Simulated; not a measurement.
# Mg2ZnSe2S: one candidate of a structure search, part 3 of 3

The task: take a trial cell of Mg2ZnSe2S to zero force and stress.

DFT PBE, scalar-relativistic, plane waves, PAW.

## (4) Final relaxation

The end of the coarse run is made exact in the group found at a tolerance of 0.06 Å and reduced to its primitive cell.

Contents of input.yaml:

```yaml
crystal:
  lattice:
    - [1.9939005829, 1.1511790383, 10.2329822787]
    - [-1.9939005829, 1.1511790383, 10.2329822787]
    - [0.0, -2.3023580765, 10.2329822787]
  atoms:
    - { symbol: Mg, position: [0.7151198733, 0.7151198733, 0.7151198733] }
    - { symbol: Mg, position: [0.2848801267, 0.2848801267, 0.2848801267] }
    - { symbol: Zn, position: [0.5, 0.5, 0.5] }
    - { symbol: Se, position: [0.4264394995, 0.4264394995, 0.4264394995] }
    - { symbol: Se, position: [0.5735605005, 0.5735605005, 0.5735605005] }
    - { symbol: S, position: [0.0, 0.0, 0.0] }
basis:
  ecutwfc: 420
kpoints:
  mp_grid: { grid: [12, 12, 12] }
hamiltonian:
  xc: pbe
scf:
  occupations: { method: gaussian, width: 0.02 }
output:
  forces: true
  stress: true
  eigenvalues: true
relax:
  adjacent_minimum: "off"
  f_tol: 0.01
  max_steps: 80
  cell: { stress_tol: 0.05 }
```

Started as:

```sh
$ dft run input.yaml --threads 1 --pin off --max-ram 2560MiB --backend cpu --events-out ev --progress --plain --runs-dir out
```

Log:

```text
Warning: RAYON_NUM_THREADS=1 ignored (pool sized by the plan → 1); use --threads N
basis.fft_grid_basis auto: the FFT boxes are laid along the combinations [[1, 0, -1], [0, 1, -1], [0, 0, 1]] of the cell's own vectors, 3.988, 3.988 and 10.489 Å long. The dense box has 27×27×72 points. Along the cell's own vectors, as sized, it would have 72×72×72, 7.11 times as many. Of the 12 symmetry operations that the crystal satisfies within crystal.symmetry.tolerance (time reversal apart; of a slab, those that keep its plane) the dense box along the cell's own vectors carries 12, and the one as laid loses 8 of those. basis.fft_grid_basis: typed keeps the cell's own vectors: state it where this run's energies or levels are differenced outside the engine with another run's, or held beside a run that keeps those vectors.
Engine: dft, x86_64-unknown-linux-gnu
Pseudopotentials: kind: paw
Pseudopotential: Mg, paw, valence charge 10, recommended cutoff 420 eV (normal), Mg.paw
Pseudopotential: Zn, paw, valence charge 12, recommended cutoff 420 eV (normal), Zn.paw
Pseudopotential: Se, paw, valence charge 16, recommended cutoff 420 eV (normal), Se.paw
Pseudopotential: S, paw, valence charge 6, recommended cutoff 420 eV (normal), S.paw
Functional definition: PBE
  parameter kappa = 0.804
  parameter beta = 0.06672455060314922
  exchange = pbe_x(kappa = kappa, mu = beta*pi^2/3)
  correlation = pbe_c(beta = beta)
Crystal: 6 atoms, lattice volume = 140.929 Å³
Basis set: ecut = 420 eV, 2777 PW (Γ), FFT grids on a1−a3, a2−a3, a3, exchange–correlation on 54×54×144 points (8 copies of the dense FFT grid, shifted against one another)
Bands: 42, of which v1, the nominal top of the filled ones, is band 35 counted from 1 (34 counted from 0)
Symmetry: 12 space group operations
Space group: R-3m (ITA 166), of the structure as read, at distance tolerance 5.2e-5 Å
k-points: 189 of 1728
Non-local potential: Mg, projectors of the file, l = 0: 3, l = 1: 2, l = 2: 1
Non-local potential: Zn, projectors of the file, l = 0: 2, l = 1: 2, l = 2: 3, l = 3: 1
Non-local potential: Se, projectors of the file, l = 0: 2, l = 1: 2, l = 2: 3, l = 3: 1
Non-local potential: S, projectors of the file, l = 0: 2, l = 1: 2, l = 2: 2
PAW form: soft (Blöchl's): semilocal exchange-correlation on the pseudo side does not see the compensation charge
PAW one-centre angular grid: Mg, 110 points (default); XC on 64 Gauss nodes
PAW one-centre angular grid: Zn, 590 points (default); XC on 64 Gauss nodes
PAW one-centre angular grid: Se, 590 points (default); XC on 64 Gauss nodes
PAW one-centre angular grid: S, 110 points (default); XC on 64 Gauss nodes
Initial density: superposition of atomic densities (neutral atoms: chi_scale 0, normalization atom), corrected by the library's trained network
Initial wavefunctions: pseudopotential atomic-orbital guess
Functional: x = pbe(κ = 0.804, μ = 0.2195149727645171), c = pbe(β = 0.06672455060314922)
SCF iter   1: F=—  HF=-19012.373392 eV  |F-HF|=—  |Δ(HF+E_count)|=         —  Δρ=1.81e-3  dr2=7.56e-3  ethr=1.77e-3  ⟨swp⟩=7.2  Hψ=33954  notcnv=0  defer=6
preconditioner: auto → Resta (q_TF=auto, 2.428 Å⁻¹)  ε∞=4.3  [insulator: Δε(μ)=1.324 eV  Ē_g=10.058 eV  σ=0.020 eV  W_gap=1.00  n_scr=36 (ndim 8)  ℏωp=18.2 eV  f_vac=0.080  D(μ)=0.00/eV (n_scr^D=0)  ε∞_Penn≈4.3]
SCF iter   2: F=—  HF=-19012.371961 eV  |F-HF|=—  |Δ(HF+E_count)|=   1.43e-3  Δρ=8.19e-4  dr2=1.39e-3  ethr=1.08e-5  ⟨swp⟩=2.0  Hψ=13990  notcnv=0  defer=379
SCF iter   3: F=—  HF=-19012.372003 eV  |F-HF|=—  |Δ(HF+E_count)|=   4.19e-5  Δρ=3.40e-4  dr2=2.05e-4  ethr=1.98e-6  ⟨swp⟩=2.3  Hψ=14260  notcnv=0  defer=379
SCF iter   4: F=—  HF=-19012.372022 eV  |F-HF|=—  |Δ(HF+E_count)|=   1.89e-5  Δρ=1.51e-4  dr2=5.09e-5  ethr=2.93e-7  ⟨swp⟩=2.0  Hψ=13786  notcnv=0  defer=379
SCF iter   5: F=—  HF=-19012.372000 eV  |F-HF|=—  |Δ(HF+E_count)|=   2.18e-5  Δρ=9.27e-5  dr2=1.40e-5  ethr=7.27e-8  ⟨swp⟩=2.0  Hψ=10208  notcnv=0  defer=379
SCF iter   6: F=—  HF=-19012.371999 eV  |F-HF|=—  |Δ(HF+E_count)|=   1.22e-6  Δρ=4.35e-5  dr2=2.04e-6  ethr=2.00e-8  ⟨swp⟩=2.0  Hψ=10648  notcnv=0  defer=379
SCF iter   7: F=—  HF=-19012.372000 eV  |F-HF|=—  |Δ(HF+E_count)|=   8.01e-7  Δρ=1.15e-5  dr2=2.36e-7  ethr=2.91e-9  ⟨swp⟩=2.0  Hψ=10200  notcnv=0  defer=379
SCF iter   8: F=-19012.372000 eV  HF=-19012.372000 eV  |F-HF|=5.44e-9  |Δ(HF+E_count)|=   2.22e-7  Δρ=3.33e-6  dr2=2.02e-8  ethr=1.43e-10  ⟨swp⟩=8.5  Hψ=35176  notcnv=0
SCF 1 converged in 8 iterations: F = -19012.372000 eV  dr2 = 2.02e-8
relax step   1: F+E_penalty+E_count = -19012.37199984 eV  Δ(F+E_penalty+E_count) = +0.000e0 eV  max|allowed force component| = 2.438e-2 eV/Å  Δτ_max = 0.0000 Å  P = -0.078 GPa  Ω = 140.929 Å³  (8 SCF iters, dr2 threshold 1.00e-7 eV, accepted)
Crystal: 6 atoms, lattice volume = 140.691 Å³
Basis set: ecut = 420 eV, 2765 PW (Γ), FFT grids on a1−a3, a2−a3, a3, exchange–correlation on 54×54×144 points (8 copies of the dense FFT grid, shifted against one another)
Initial density: handed on by an earlier stage of this run
Initial wavefunctions: those handed on with the density
iter 1 solved again at ethr=3.51e-7 eV; its pass at ethr=3.10e-3 eV (dr2=2.45e-4 eV) is discarded
SCF iter   1: F=—  HF=-19012.372063 eV  |F-HF|=—  |Δ(HF+E_count)|=         —  Δρ=6.01e-4  dr2=2.63e-4  ethr=3.51e-7  ⟨swp⟩=2.0  Hψ=36214  notcnv=0
preconditioner: auto → Resta (q_TF=auto, 2.429 Å⁻¹)  ε∞=4.3  [insulator: Δε(μ)=1.296 eV  Ē_g=10.068 eV  σ=0.020 eV  W_gap=1.00  n_scr=36 (ndim 8)  ℏωp=18.3 eV  f_vac=0.079  D(μ)=0.00/eV (n_scr^D=0)  ε∞_Penn≈4.3]
SCF iter   2: F=—  HF=-19012.372036 eV  |F-HF|=—  |Δ(HF+E_count)|=   2.62e-5  Δρ=3.24e-4  dr2=7.99e-5  ethr=3.51e-7  ⟨swp⟩=1.1  Hψ=7985  notcnv=0
SCF iter   3: F=—  HF=-19012.372001 eV  |F-HF|=—  |Δ(HF+E_count)|=   3.52e-5  Δρ=4.04e-5  dr2=4.91e-6  ethr=1.14e-7  ⟨swp⟩=2.0  Hψ=11681  notcnv=0
SCF iter   4: F=—  HF=-19012.372000 eV  |F-HF|=—  |Δ(HF+E_count)|=   1.06e-6  Δρ=2.42e-5  dr2=9.72e-7  ethr=7.01e-9  ⟨swp⟩=2.0  Hψ=10584  notcnv=0
SCF iter   5: F=—  HF=-19012.372000 eV  |F-HF|=—  |Δ(HF+E_count)|=   1.33e-7  Δρ=2.25e-5  dr2=4.72e-7  ethr=1.39e-9  ⟨swp⟩=2.0  Hψ=10916  notcnv=0
SCF iter   6: F=-19012.372000 eV  HF=-19012.372000 eV  |F-HF|=2.31e-9  |Δ(HF+E_count)|=   2.35e-7  Δρ=3.12e-6  dr2=1.91e-8  ethr=8.50e-11  ⟨swp⟩=3.1  Hψ=29185  notcnv=0
SCF 2 converged in 6 iterations: F = -19012.372000 eV  dr2 = 1.91e-8
relax step   2: F+E_penalty+E_count = -19012.37200000 eV  Δ(F+E_penalty+E_count) = -1.617e-7 eV  max|allowed force component| = 2.434e-2 eV/Å  Δτ_max = 0.0078 Å  P = +0.016 GPa  Ω = 140.691 Å³  energy of the carried Pulay correction = +2.482e-5 eV  (6 SCF iters, dr2 threshold 5.95e-8 eV, rejected (line search))
Crystal: 6 atoms, lattice volume = 140.739 Å³
iter 1 solved again at ethr=1.16e-7 eV; its pass at ethr=3.10e-3 eV (dr2=8.13e-5 eV) is discarded
SCF iter   1: F=—  HF=-19012.372219 eV  |F-HF|=—  |Δ(HF+E_count)|=         —  Δρ=3.31e-4  dr2=8.76e-5  ethr=1.16e-7  ⟨swp⟩=2.0  Hψ=35699  notcnv=0
preconditioner: auto → Resta (q_TF=auto, 2.429 Å⁻¹)  ε∞=4.3  [insulator: Δε(μ)=1.297 eV  Ē_g=10.068 eV  σ=0.020 eV  W_gap=1.00  n_scr=36 (ndim 8)  ℏωp=18.3 eV  f_vac=0.079  D(μ)=0.00/eV (n_scr^D=0)  ε∞_Penn≈4.3]
SCF iter   2: F=—  HF=-19012.372172 eV  |F-HF|=—  |Δ(HF+E_count)|=   4.68e-5  Δρ=1.77e-4  dr2=2.38e-5  ethr=1.16e-7  ⟨swp⟩=2.2  Hψ=9646  notcnv=0
SCF iter   3: F=—  HF=-19012.372173 eV  |F-HF|=—  |Δ(HF+E_count)|=   5.90e-7  Δρ=3.57e-5  dr2=2.41e-6  ethr=3.40e-8  ⟨swp⟩=2.0  Hψ=11777  notcnv=0
SCF iter   4: F=—  HF=-19012.372173 eV  |F-HF|=—  |Δ(HF+E_count)|=   9.97e-8  Δρ=2.59e-5  dr2=7.01e-7  ethr=3.44e-9  ⟨swp⟩=2.0  Hψ=10582  notcnv=0
SCF iter   5: F=—  HF=-19012.372173 eV  |F-HF|=—  |Δ(HF+E_count)|=   2.75e-7  Δρ=6.95e-6  dr2=1.12e-7  ethr=1.00e-9  ⟨swp⟩=2.0  Hψ=9364  notcnv=0
SCF iter   6: F=—  HF=-19012.372173 eV  |F-HF|=—  |Δ(HF+E_count)|=   7.88e-9  Δρ=1.68e-6  dr2=8.98e-9  ethr=1.60e-10  ⟨swp⟩=2.0  Hψ=10763  notcnv=0
SCF iter   7: F=—  HF=-19012.372173 eV  |F-HF|=—  |Δ(HF+E_count)|=   1.19e-9  Δρ=2.62e-7  dr2=1.59e-10  ethr=1.28e-11  ⟨swp⟩=2.0  Hψ=11484  notcnv=0
SCF iter   8: F=-19012.372173 eV  HF=-19012.372173 eV  |F-HF|=1.82e-11  |Δ(HF+E_count)|=  3.27e-11  Δρ=9.81e-8  dr2=1.52e-11  ethr=1.00e-12  ⟨swp⟩=4.0  Hψ=28247  notcnv=0
SCF 3 converged in 8 iterations: F = -19012.372173 eV  dr2 = 1.52e-11
relax step   3: F+E_penalty+E_count = -19012.37217254 eV  Δ(F+E_penalty+E_count) = -1.727e-4 eV  max|allowed force component| = 1.054e-3 eV/Å  Δτ_max = 0.0038 Å  P = -0.009 GPa  Ω = 140.739 Å³  energy of the carried Pulay correction = +1.972e-5 eV  (8 SCF iters, accepted)
Initial wavefunctions: pseudopotential atomic-orbital guess (no wavefunctions were taken with the density)
iter 1 solved again at ethr=5.69e-8 eV; its pass at ethr=3.10e-3 eV (dr2=3.98e-5 eV) is discarded
SCF iter   1: F=—  HF=-19012.372190 eV  |F-HF|=—  |Δ(HF+E_count)|=         —  Δρ=2.04e-6  dr2=1.86e-9  ethr=5.69e-8  ⟨swp⟩=3.2  Hψ=55064  notcnv=0
eigensolver tolerance schedule: the retry pair's looser diagonalisation over-reported the residual by 21411.30 of it (diagonalisation noise at 0.65 of the residual, at the tolerance the schedule requests for it); recorded, not acted on — ethr = c·dr2/N_el stays at c = 1.0e-1
preconditioner: auto → Resta (q_TF=auto, 2.429 Å⁻¹)  ε∞=4.3  [insulator: Δε(μ)=1.297 eV  Ē_g=10.069 eV  σ=0.020 eV  W_gap=1.00  n_scr=36 (ndim 8)  ℏωp=18.3 eV  f_vac=0.079  D(μ)=0.00/eV (n_scr^D=0)  ε∞_Penn≈4.3]
SCF iter   2: F=—  HF=-19012.372152 eV  |F-HF|=—  |Δ(HF+E_count)|=   3.80e-5  Δρ=1.54e-6  dr2=1.59e-9  ethr=2.66e-12  ⟨swp⟩=3.1  Hψ=20307  notcnv=0
SCF iter   3: F=—  HF=-19012.372152 eV  |F-HF|=—  |Δ(HF+E_count)|=  3.27e-11  Δρ=4.33e-7  dr2=8.83e-11  ethr=2.27e-12  ⟨swp⟩=2.0  Hψ=9411  notcnv=0
SCF iter   4: F=-19012.372152 eV  HF=-19012.372152 eV  |F-HF|=1.82e-11  |Δ(HF+E_count)|=  1.82e-11  Δρ=2.26e-7  dr2=3.63e-11  ethr=1.00e-12  ⟨swp⟩=4.2  Hψ=26037  notcnv=0
SCF 4 converged in 4 iterations: F = -19012.372152 eV  dr2 = 3.63e-11
relax step   4: F+E_penalty+E_count = -19012.37215193 eV  Δ(F+E_penalty+E_count) = +2.060e-5 eV  max|allowed force component| = 1.049e-3 eV/Å  Δτ_max = 0.0000 Å  P = -0.009 GPa  Ω = 140.739 Å³  stress off target by 1.35e-2 GPa  SCF on the basis re-selected at this cell (its energy is not comparable with the rows above)  (4 SCF iters)
basis re-selected at this cell: Δ(F+E_penalty+E_count) = +2.060e-5 eV, ΔP = +0.000 GPa vs the last step (what re-selecting the basis moved, of the pressure what is left beyond the Pulay correction that the steps carried, after the strain that the cell walked since its last selection, with what the two solves' SCF thresholds leave and, on support functions, any second-order correction that the steps lacked; it is no measure of the basis error at this ecutwfc). This SCF's stress stands 1.35e-2 GPa from its target on what of the cell is left free (relax.cell.stress_tol is 5.00e-2 GPa) and its largest allowed force component is 1.05e-3 eV/Å (relax.f_tol is 1.00e-2 eV/Å): within both
SCF converged after 4 iterations
Free energy (F): -19012.372152 eV
Harris-Foulkes:  -19012.372152 eV  (|F-HF|=1.82e-11)
Internal energy: -19012.372152 eV  (E = F + TS)
E sigma→0 (E₀):  -19012.372152 eV
Fermi energy:    6.162573 eV
--- Per-component energies (eV) ---
  E_band       = -1528.151019
  E_kinetic    = 628.345168
  E_local      = -10801.333917  (includes V_loc(G=0)·N_el)
  E_nonlocal   = -361.788946
  E_hartree    = 4717.923386
  E_xc         = -501.964738
  E_vxc        = -412.037869  (∫ρ·V_xc dr)
  E_paw        = -6833.821346  (= ΣΔE_a)
  E_vpaw       = -17.181027  (= ΣTr[D̂ρ^β])
  E_aug_tail   = -0.001533  (compensation charges beyond the density's cutoff)
  E_ewald      = -5859.730226
  E_smearing   = -0.000000  (= −TS)
  E_closure    = -0.000000  (closes the sum)
  Σ components = -19012.372152   (vs F -19012.372152, Δ=0.00e0)
--- Forces (eV/Å), atoms counted from 1 ---
  atom   1  Mg     0.00000000     0.00000000     0.00093078
  atom   2  Mg    -0.00000000    -0.00000000    -0.00093078
  atom   3  Zn     0.00000000    -0.00000000     0.00000000
  atom   4  Se    -0.00000000     0.00000000     0.00104899
  atom   5  Se     0.00000000    -0.00000000    -0.00104899
  atom   6  S     -0.00000000     0.00000000     0.00000000
  max |Σ_I F_I| component: 2.17e-19 eV/Å
--- Stress (GPa, compression-positive) ---
       -0.007255       0.000000      -0.000000
        0.000000      -0.007255      -0.000000
       -0.000000      -0.000000      -0.013470
  P = ⅓ Tr σ = -0.0093 GPa (-0.093 kbar)
--- Band table (eV; the first three rows and the last of 189) ---
  k-point 0: bands = ["-69.7668", "-69.7667", "-40.9358", "-40.9353", "-40.8936", "-40.8936", "-40.8936", "-40.8936", "-40.7856", "-40.7856", "-40.7856", "-40.7856", "-36.5239", "-36.5218", "-36.5183", "-36.5183", "-36.5179", "-36.5179", "-7.2350", "-6.7309", "-6.1699", "-1.6293", "-1.4347", "-1.4347", "-1.3944", "-1.3944", "0.8685", "1.3463", "4.3686", "4.3686", "4.6453", "5.2520", "5.2520", "5.4058", "5.4058", "6.8108", "9.3178", "10.1869", "10.4272", "11.6608", "11.6608", "12.4137"]
  k-point 1: bands = ["-69.7668", "-69.7667", "-40.9357", "-40.9353", "-40.8936", "-40.8936", "-40.8936", "-40.8936", "-40.7856", "-40.7856", "-40.7856", "-40.7856", "-36.5238", "-36.5218", "-36.5184", "-36.5184", "-36.5180", "-36.5179", "-7.1973", "-6.7030", "-6.1474", "-1.6265", "-1.4386", "-1.4356", "-1.3953", "-1.3908", "0.9021", "1.4033", "4.0847", "4.2972", "4.5180", "4.8624", "5.1680", "5.2757", "5.4104", "7.1225", "9.5269", "10.4234", "10.5897", "11.3894", "11.8020", "11.9148"]
  k-point 2: bands = ["-69.7668", "-69.7667", "-40.9357", "-40.9352", "-40.8936", "-40.8936", "-40.8936", "-40.8936", "-40.7856", "-40.7856", "-40.7855", "-40.7855", "-36.5237", "-36.5219", "-36.5187", "-36.5185", "-36.5184", "-36.5180", "-7.0902", "-6.6250", "-6.0851", "-1.6187", "-1.4498", "-1.4380", "-1.3977", "-1.3811", "0.9965", "1.5545", "3.4636", "4.1184", "4.1198", "4.1352", "4.9873", "5.0465", "5.3736", "7.6262", "9.5712", "10.5489", "10.8025", "11.3797", "11.4980", "11.8282"]
  k-point 188: bands = ["-69.7668", "-69.7667", "-40.9358", "-40.9353", "-40.8936", "-40.8936", "-40.8936", "-40.8936", "-40.7856", "-40.7856", "-40.7856", "-40.7856", "-36.5239", "-36.5218", "-36.5183", "-36.5183", "-36.5179", "-36.5179", "-7.0583", "-7.0229", "-6.0301", "-1.7035", "-1.4347", "-1.4347", "-1.3944", "-1.3944", "0.4641", "2.5279", "3.3974", "4.3840", "4.3840", "5.1359", "5.1359", "5.5141", "5.5141", "8.2035", "8.5683", "9.8185", "10.3382", "11.4564", "11.4564", "12.6053"]
--- Relaxed structure (3 steps of the walk, 2 accepted, 1 SCFs on fresh bases) ---
  F+E_penalty+E_count = -19012.37215193 eV   max|allowed force component| = 1.049e-3 eV/Å   (the final SCF, on the basis selected at the relaxed cell)
  cell:  # Å, volume = 140.7395 Å³
    - [1.993421969236322, 1.1509027105637553, 10.224140766491978]
    - [-1.993421969236322, 1.1509027105637553, 10.224140766491978]
    - [0.0, -2.301805421077553, 10.2241407664976]
  atoms:
    - { symbol: Mg, position: [0.7149952385975336, 0.7149952385975336, 0.7149952385975334] }
    - { symbol: Mg, position: [0.28500476140246644, 0.28500476140246644, 0.28500476140246644] }
    - { symbol: Zn, position: [0.5, 0.5, 0.49999999999999994] }
    - { symbol: Se, position: [0.4264084276060133, 0.4264084276060133, 0.4264084276060132] }
    - { symbol: Se, position: [0.5735915723939867, 0.5735915723939867, 0.5735915723939867] }
    - { symbol: S, position: [-4.120345044140483e-21, -4.120345044140495e-21, -4.120345044158589e-21] }
```

It took 7.2 min on 1 thread of Intel Xeon at 2.50GHz (Skylake/Cascade Lake), shared host; peak memory 1 GiB.

Relaxation path:

| step | energy from step 1 (eV/cell) | largest force component (eV/Å) | pressure (GPa) | volume (Å³) |
| --- | --- | --- | --- | --- |
| 1 | 0.0000 | 0.0244 | -0.08 | 140.93 |
| 2 | 0.0000 | 0.0243 | 0.02 | 140.69 |
| 3 | -0.0002 | 0.0011 | -0.01 | 140.74 |
| 4 | -0.0002 | 0.0010 | -0.01 | 140.74 |

Step 1 is the start. Step 4 repeats the geometry before it on a plane-wave basis chosen anew for that cell, so its energy need not be comparable with the rows above. Step 2 was tried and not accepted.

Lengths and angles in the start's conventional setting:

|  | before | after | change |
| --- | --- | --- | --- |
| a (Å) | 3.988 | 3.987 | 0.0 % |
| b (Å) | 3.988 | 3.987 | 0.0 % |
| c (Å) | 30.699 | 30.672 | -0.1 % |
| volume (Å³/atom) | 23.49 | 23.46 | -0.1 % |
| shortest distance (Å) | 2.258 | 2.257 | 0.0 % |
| space group (0.01 Å) | R-3m | R-3m | same |

Forces and stress were held to the start's 12 operations: a distortion of lower symmetry was not tested.

## (5) Changed: xc_grid 1

Contents of input.yaml:

```yaml
crystal:
  lattice:
    - [1.9934219692, 1.1509027106, 10.2241407665]
    - [-1.9934219692, 1.1509027106, 10.2241407665]
    - [0.0, -2.3018054211, 10.2241407665]
  atoms:
    - { symbol: Mg, position: [0.7149952386, 0.7149952386, 0.7149952386] }
    - { symbol: Mg, position: [0.2850047614, 0.2850047614, 0.2850047614] }
    - { symbol: Zn, position: [0.5, 0.5, 0.5] }
    - { symbol: Se, position: [0.4264084276, 0.4264084276, 0.4264084276] }
    - { symbol: Se, position: [0.5735915724, 0.5735915724, 0.5735915724] }
    - { symbol: S, position: [0.0, 0.0, 0.0] }
basis:
  ecutwfc: 420
  xc_grid: 1
kpoints:
  mp_grid: { grid: [12, 12, 12] }
hamiltonian:
  xc: pbe
scf:
  occupations: { method: gaussian, width: 0.02 }
output:
  forces: true
  eigenvalues: true
  stress: true
```

Started as:

```sh
$ dft run input.yaml --threads 1 --pin off --max-ram 2560MiB --backend cpu --events-out ev --progress --plain --runs-dir out
```

Log, shortened:

```text
Warning: RAYON_NUM_THREADS=1 ignored (pool sized by the plan → 1); use --threads N
[...]
Pseudopotentials: kind: paw
Pseudopotential: Mg, paw, valence charge 10, recommended cutoff 420 eV (normal), Mg.paw
Pseudopotential: Zn, paw, valence charge 12, recommended cutoff 420 eV (normal), Zn.paw
Pseudopotential: Se, paw, valence charge 16, recommended cutoff 420 eV (normal), Se.paw
Pseudopotential: S, paw, valence charge 6, recommended cutoff 420 eV (normal), S.paw
[...]
  atom   3  Zn     0.00000000     0.00000000    -0.00000000
  atom   4  Se     0.00000000     0.00000000     0.00122333
  atom   5  Se     0.00000000    -0.00000000    -0.00122333
  atom   6  S      0.00000000     0.00000000     0.00000000
[...]
--- Stress (GPa, compression-positive) ---
       -0.007180       0.000000      -0.000000
        0.000000      -0.007180      -0.000000
       -0.000000      -0.000000      -0.012796
  P = ⅓ Tr σ = -0.0091 GPa (-0.091 kbar)
--- Band table (eV; the first three rows and the last of 189) ---
[...]
```

Run time: 1.7 min. Hardware: 1 thread of Intel Xeon at 2.50GHz (Skylake/Cascade Lake), shared host; peak memory 0.94 GiB.

```csv
run,ending,energy change,pressure (GPa),gap (eV),force (eV/Å),cycles,time
step 4,converged,0,0.0,1.30,0.00,-,7.2 min
variant,converged,0.0 meV/atom,0.0,1.30,0.00,8,1.7 min
```

Changing the numerical grids hardly moves the energy: 0.0 meV/atom.

## (6) Results

The summary covers parts 1 to 3. Changes of volume or cell count from the first structure of part 1.

```
                              quantity                                                                        value
symmetry at the end (tolerance 0.02 Å)                                                   space group R-3m (No. 166)
                     conventional cell  a = 3.987 Å, b = 3.987 Å, c = 30.672 Å, α = 90.00°, β = 90.00°, γ = 120.00°
                                volume                                                                23.46 Å³/atom
              energy over the elements                                                                -0.92 eV/atom
                       gap on the mesh                                                                      1.30 eV
```

What this shows: The space group R-3m (No. 166) is kept, and the volume per atom grows by 3.3 % from the first guess. It lies below the elements, which doesn't yet make it stable: competing phases were not computed in this session. No finished test with a distortion of lower symmetry is shown, so the end may be a saddle point.
